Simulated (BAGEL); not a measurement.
**BN2H4F (SMILES NB(N)F): B3LYP/6-311+G(d,p) (density fitting with qzvpp-jkfit)**

What is the energy change on altering one bond length of BN2H4F at B3LYP/6-311+G** (density fitting with qzvpp-jkfit)? 

The results are computed with BAGEL 1.2.2.

## Step 1: The molecule

The species is BN2H4F (8 atoms), meant as a singlet with charge 0. SMILES: `NB(N)F`. The coordinates come from a PBE0-D4/def2-TZVP relaxation.

Bond lengths: N1–B2 1.409 Å, B2–N3 1.409 Å, B2–F4 1.350 Å, N1–H5 1.003 Å, N1–H6 1.002 Å, N3–H7 1.002 Å, N3–H8 1.003 Å. Angles: N1–B2–N3 124.8°, N1–B2–F4 117.6°, N3–B2–F4 117.6°, B2–N1–H5 121.2°, B2–N1–H6 124.3°, B2–N3–H7 124.3°, B2–N3–H8 121.2°, H5–N1–H6 114.5°, H7–N3–H8 114.5°.

## Step 2: The energy at B3LYP/6-311+G(d,p) (density fitting with qzvpp-jkfit)

File job.json:

```json
{ "bagel": [

{
  "title": "molecule",
  "basis": "6-311+gss.json",
  "df_basis": "qzvpp-jkfit",
  "angstrom": true,
  "geometry": [
    { "atom": "N", "xyz": [      -0.498800,       1.126200,      -0.251400 ] },
    { "atom": "B", "xyz": [      -0.102600,      -0.220500,      -0.374700 ] },
    { "atom": "N", "xyz": [       0.632300,      -0.934100,       0.593100 ] },
    { "atom": "F", "xyz": [      -0.452700,      -0.874800,      -1.502100 ] },
    { "atom": "H", "xyz": [      -1.022300,       1.582800,      -0.975200 ] },
    { "atom": "H", "xyz": [      -0.293400,       1.705100,       0.540500 ] },
    { "atom": "H", "xyz": [       0.943100,      -0.548000,       1.464100 ] },
    { "atom": "H", "xyz": [       0.886500,      -1.893900,       0.449900 ] }
  ]
},

{ "title": "ks", "xc_func": "b3lyp" },

{ "title": "print", "file": "orbitals.molden", "orbitals": true }

]}
```

The basis set 6-311+G** is read from a file made from the Basis Set Exchange's data (not shown).

Started as:

```
BAGEL_NUM_THREADS=1 BAGEL job.json > job.out
```

Log:

```text
* using 1 threads per process

  ===============================================================
  ===============================================================

  *** Geometry ***

  { "atom" : "N", "xyz" : [     -0.942595,      2.128210,     -0.475077 ] },
  { "atom" : "B", "xyz" : [     -0.193886,     -0.416685,     -0.708080 ] },
  { "atom" : "N", "xyz" : [      1.194874,     -1.765193,      1.120797 ] },
  { "atom" : "F", "xyz" : [     -0.855479,     -1.653132,     -2.838558 ] },
  { "atom" : "H", "xyz" : [     -1.931867,      2.991059,     -1.842861 ] },
  { "atom" : "H", "xyz" : [     -0.554446,      3.222172,      1.021397 ] },
  { "atom" : "H", "xyz" : [      1.782201,     -1.035570,      2.766748 ] },
  { "atom" : "H", "xyz" : [      1.675242,     -3.578952,      0.850188 ] },

  Number of auxiliary basis functions:      378

  Since a DF basis is specified, we compute 2- and 3-index integrals:
    o Being stored without compression. Storage requirement is 0.038 GB

  Number of basis functions:      112
  Number of electrons      :       32

    * METHOD: MOLECULE                             0.16

  *** Kohn-Sham DFT ***

    * Removing 14342 points whose weight is below 1.00e-10
    * Grid points: 104906

  === Nuclear Repulsion ===
   114.9610438144

       - DIIS with orbital gradients will be used.

  === KS iteration (b3lyp / 6-311+gss.json) ===
      0       -197.25561768          0.21964921           0.31
      1       -187.84547811          0.14841687           0.31
      2       -199.17230030          0.21607362           0.31
      3       -228.34825905          0.14747200           0.31
      4       -229.34616148          0.11221241           0.31
      5       -235.00179677          0.06519696           0.33
      6       -235.64005363          0.05257644           0.35
      7       -236.77614343          0.01436694           0.31
      8       -236.84251696          0.00135013           0.31
      9       -236.84258758          0.00130431           0.33
     10       -236.84306819          0.00016969           0.32
     11       -236.84307721          0.00003811           0.33
     12       -236.84307763          0.00000907           0.31
     13       -236.84307764          0.00000666           0.32
     14       -236.84307766          0.00000138           0.35
     15       -236.84307766          0.00000022           0.34
     16       -236.84307766          0.00000012           0.32
     17       -236.84307766          0.00000003           0.32
     18       -236.84307766          0.00000002           0.31
     19       -236.84307766          0.00000000           0.31
    * SCF iteration converged.

    * Permanent dipole moment:
           (   -0.246245,    -0.460512,    -0.793406) a.u.

    * METHOD: KS                                   6.90

    * METHOD: PRINT                                0.02

  ===============================================================
```

Run time: 7.5 s. Hardware: 1 thread of Arm Neoverse V2, shared host; peak memory 0.53 GiB.

## Step 3: The distorted shape, same level

File job.json:

```json
{ "bagel": [

{
  "title": "molecule",
  "basis": "6-311+gss.json",
  "df_basis": "qzvpp-jkfit",
  "angstrom": true,
  "geometry": [
    { "atom": "N", "xyz": [   -0.575056,    1.414126,   -0.208442 ] },
    { "atom": "B", "xyz": [   -0.178856,    0.067426,   -0.331742 ] },
    { "atom": "N", "xyz": [    0.556044,   -0.646174,    0.636058 ] },
    { "atom": "F", "xyz": [   -0.528956,   -0.586874,   -1.459142 ] },
    { "atom": "H", "xyz": [   -1.098556,    1.870726,   -0.932242 ] },
    { "atom": "H", "xyz": [   -0.369656,    1.993026,    0.583458 ] },
    { "atom": "H", "xyz": [    0.866844,   -0.260074,    1.507058 ] },
    { "atom": "H", "xyz": [    0.886500,   -1.893900,    0.449900 ] }
  ]
},
{ "title": "ks", "xc_func": "b3lyp" },
{ "title": "print", "file": "orbitals.molden", "orbitals": true }

]}
```

The basis set 6-311+G** is read from a file made from the Basis Set Exchange's data (not shown).

Started as:

```
BAGEL_NUM_THREADS=1 BAGEL job.json > job.out
```

Log:

```text
* using 1 threads per process

  ===============================================================
  ===============================================================

  *** Geometry ***

  { "atom" : "N", "xyz" : [     -1.086698,      2.672311,     -0.393898 ] },
  { "atom" : "B", "xyz" : [     -0.337989,      0.127417,     -0.626902 ] },
  { "atom" : "N", "xyz" : [      1.050771,     -1.221092,      1.201975 ] },
  { "atom" : "F", "xyz" : [     -0.999582,     -1.109031,     -2.757379 ] },
  { "atom" : "H", "xyz" : [     -2.075970,      3.535160,     -1.761682 ] },
  { "atom" : "H", "xyz" : [     -0.698549,      3.766273,      1.102576 ] },
  { "atom" : "H", "xyz" : [      1.638098,     -0.491469,      2.847927 ] },
  { "atom" : "H", "xyz" : [      1.675242,     -3.578952,      0.850188 ] },

  Number of auxiliary basis functions:      378

  Since a DF basis is specified, we compute 2- and 3-index integrals:
    o Being stored without compression. Storage requirement is 0.038 GB

  Number of basis functions:      112
  Number of electrons      :       32

    * METHOD: MOLECULE                             0.15

  *** Kohn-Sham DFT ***

    * Removing 13976 points whose weight is below 1.00e-10
    * Grid points: 105272

  === Nuclear Repulsion ===
   113.7402041654

       - DIIS with orbital gradients will be used.

  === KS iteration (b3lyp / 6-311+gss.json) ===
      0       -197.33999579          0.21755299           0.31
      1       -187.89500512          0.14442352           0.32
      2       -204.67692960          0.19135088           0.32
      3       -229.35416809          0.13382453           0.32
      4       -228.63248278          0.13003624           0.32
      5       -233.42221482          0.08987866           0.30
      6       -233.40660782          0.09236905           0.31
      7       -224.00937320          0.12609762           0.33
      8       -236.14973723          0.04002318           0.33
      9       -236.61222241          0.02402714           0.33
     10       -236.77700172          0.00805312           0.32
     11       -236.79721006          0.00282976           0.32
     12       -236.79905954          0.00141099           0.32
     13       -236.79956911          0.00060727           0.33
     14       -236.79967579          0.00006481           0.31
     15       -236.79967717          0.00000633           0.31
     16       -236.79967718          0.00000173           0.31
     17       -236.79967718          0.00000086           0.31
     18       -236.79967718          0.00000062           0.32
     19       -236.79967718          0.00000007           0.33
     20       -236.79967718          0.00000002           0.33
     21       -236.79967718          0.00000001           0.33
    * SCF iteration converged.

    * Permanent dipole moment:
           (   -0.265253,    -0.388810,    -0.782754) a.u.

    * METHOD: KS                                   7.53

    * METHOD: PRINT                                0.02

  ===============================================================
```

Wall time 8.1 s (1 thread of Arm Neoverse V2, shared host); peak memory 0.53 GiB.

## Step 4: Outcome

Level: B3LYP/6-311+G** (density fitting with qzvpp-jkfit).

```
                                                         quantity          value
                                        first shape: total energy  -236.84308 Eh
                                       first shape: dipole moment         2.41 D
                                         first shape: HOMO energy       -6.99 eV
                                         first shape: LUMO energy       -0.37 eV
                                       first shape: HOMO–LUMO gap        6.62 eV
                                    distorted shape: total energy  -236.79968 Eh
                                   distorted shape: dipole moment         2.32 D
                                     distorted shape: HOMO energy       -6.90 eV
                                     distorted shape: LUMO energy       -0.75 eV
                                   distorted shape: HOMO–LUMO gap        6.16 eV
energy change with the N3–H8 bond stretched from 1.003 to 1.304 Å       1.181 eV
```

**Reading.** With the N3–H8 bond stretched from 1.003 to 1.304 Å the energy rises by 1.18 eV (114 kJ/mol). The first shape isn't relaxed at this level, so the change isn't measured from a minimum.
